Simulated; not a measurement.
# CH3FSSi: polarisability from point charges, by script

The task is a polarisability from point charges, for CH3FSSi.

Computed with an electronic-structure code through its Python package. Level of theory: Hartree-Fock/def2-SVPD.

### 1 Starting point

Bond lengths: F1–C2 1.352 Å, C2–Si3 1.773 Å, C2–S4 1.716 Å, Si3–S4 2.139 Å, C2–H5 1.091 Å, Si3–H6 1.497 Å, Si3–H7 1.526 Å. Angles: F1–C2–Si3 116.8°, F1–C2–S4 116.9°, F1–C2–H5 110.9°, Si3–C2–S4 75.6°, Si3–C2–H5 117.2°, S4–C2–H5 115.6°, C2–Si3–S4 51.0°, C2–Si3–H6 122.7°, C2–Si3–H7 121.3°, S4–Si3–H6 106.1°, S4–Si3–H7 104.6°, H6–Si3–H7 114.9°, C2–S4–Si3 53.4°.

The script holds or builds the structure itself.

### 2 The script

ch3fssi.py

```python
import dft as az
import numpy as np

GEOMETRY = '''
F    -1.90370    0.07240    0.40390
C    -0.80690    0.08950   -0.38700
Si    0.76440    0.19850    0.42690
S    -0.05530   -1.41990   -0.70550
H    -0.96450    0.73010   -1.25590
H     1.00140   -0.33670    1.80470
H     2.02580    0.59810   -0.33280
'''


def main() -> None:
    mol = az.Crystal.molecule()
    for line in GEOMETRY.strip().splitlines():
        symbol, *xyz = line.split()
        mol = mol.atom(symbol, [float(v) for v in xyz])

    model = (
        mol.calculation()
        .basis(gaussian='def2-SVPD')
        .functional('hf')
        .forces()
    )
    centre = np.mean([site.position_ang for site in mol.cartesian_sites], axis=0)
    field = 2 * 14.399645 * 3.0 / 30.0 ** 2


    def dipole(axis, sign):
        arm = 30.0 * np.eye(3)[axis]
        pair = [{'charge': sign * 3.0, 'position_ang': (centre - arm).tolist()}, {'charge': -sign * 3.0, 'position_ang': (centre + arm).tolist()}]
        deck = model.input().set(az.key.basis.gaussian.point_charges, pair)
        return np.array(az.Session.from_dict(deck).plan().execute().report['charge_distribution']['dipole_moment_e_ang'])


    print(f'field {field:.4f} V/A')
    alpha = np.array([(dipole(axis, 1) - dipole(axis, -1)) / (2 * field) * 14.399645 for axis in range(3)])
    print('polarisability tensor (A^3)')
    print(np.array2string(alpha, precision=3, suppress_small=True))
    print(f'mean {np.trace(alpha) / 3:.3f} A^3 = {np.trace(alpha) / 3 / 0.14818471:.2f} bohr^3')


if __name__ == '__main__':
    main()
```

### 3 What the engine is handed

The package turns the script's settings into the engine's input (first run):

```yaml
crystal:
  periodic: [false, false, false]
  atoms:
    - { symbol: F, position_ang: [-1.9037, 0.0724, 0.4039] }
    - { symbol: C, position_ang: [-0.8069, 0.0895, -0.387] }
    - { symbol: Si, position_ang: [0.7644, 0.1985, 0.4269] }
    - { symbol: S, position_ang: [-0.0553, -1.4199, -0.7055] }
    - { symbol: H, position_ang: [-0.9645, 0.7301, -1.2559] }
    - { symbol: H, position_ang: [1.0014, -0.3367, 1.8047] }
    - { symbol: H, position_ang: [2.0258, 0.5981, -0.3328] }
basis:
  gaussian:
    orbitals: def2-SVPD
    point_charges:
      - { charge: 3.0, position_ang: [-29.991257142857144, -0.009714285714285707, -0.006528571428571439] }
      - { charge: -3.0, position_ang: [30.008742857142856, -0.009714285714285707, -0.006528571428571439] }
hamiltonian:
  xc: hf
output:
  forces: true
```

### 4 Launch

The run is started by

```console
$ python ch3fssi.py
```

The log of the run:

```text
field 0.0960 V/A
polarisability tensor (A^3)
[[8.226 0.746 0.648]
 [0.746 8.689 1.07 ]
 [0.658 1.063 7.996]]
mean 8.304 A^3 = 56.04 bohr^3
```

Wall time 13 s (1 thread of Intel Xeon Platinum 8488C (Sapphire Rapids), shared host); peak memory 0.31 GiB.

### 5 What changed from run to run

The engine's inputs for some of the other runs:

Run 2, against run 1:

```diff
@@ -15,2 +15,2 @@
-      - { charge: 3.0, position_ang: [-29.991257142857144, -0.009714285714285707, -0.006528571428571439] }
-      - { charge: -3.0, position_ang: [30.008742857142856, -0.009714285714285707, -0.006528571428571439] }
+      - { charge: -3.0, position_ang: [-29.991257142857144, -0.009714285714285707, -0.006528571428571439] }
+      - { charge: 3.0, position_ang: [30.008742857142856, -0.009714285714285707, -0.006528571428571439] }
```

Run 4, against run 1:

```diff
@@ -15,2 +15,2 @@
-      - { charge: 3.0, position_ang: [-29.991257142857144, -0.009714285714285707, -0.006528571428571439] }
-      - { charge: -3.0, position_ang: [30.008742857142856, -0.009714285714285707, -0.006528571428571439] }
+      - { charge: -3.0, position_ang: [0.008742857142857099, -30.009714285714285, -0.006528571428571439] }
+      - { charge: 3.0, position_ang: [0.008742857142857099, 29.990285714285715, -0.006528571428571439] }
```

Run 6, against run 1:

```diff
@@ -15,2 +15,2 @@
-      - { charge: 3.0, position_ang: [-29.991257142857144, -0.009714285714285707, -0.006528571428571439] }
-      - { charge: -3.0, position_ang: [30.008742857142856, -0.009714285714285707, -0.006528571428571439] }
+      - { charge: -3.0, position_ang: [0.008742857142857099, -0.009714285714285707, -30.00652857142857] }
+      - { charge: 3.0, position_ang: [0.008742857142857099, -0.009714285714285707, 29.99347142857143] }
```

### 6 The engine's runs

From the records of these 6 runs:

```
run                        point charges  energy (eV)  SCF cycles  CPU time (s)
  1  [charge: 3.0, position_ang: [-29.99  -22453.4925          11           2.1
  2  [charge: -3.0, position_ang: [-29.9  -22453.4164          11             2
  3  [charge: 3.0, position_ang: [0.00,   -22453.5038          11           2.1
  4  [charge: -3.0, position_ang: [0.00,  -22453.4054          11             2
  5  [charge: 3.0, position_ang: [0.00,   -22453.4628          11           2.1
  6  [charge: -3.0, position_ang: [0.00,  -22453.4460          11             2
```

Totals under unlike functionals or potentials can't be compared directly.

### 7 Outcome

| quantity | value |
| --- | --- |
| mean polarisability | 8.304 Å³ |
| runs compared | 6 |

**Reading.** The polarisability is static and depends on diffuse functions in the basis. All 6 runs converged. The geometry is a force-field or estimated start, not a minimum of this method, and the basis set is short of its limit. The field of two point charges is only nearly even.
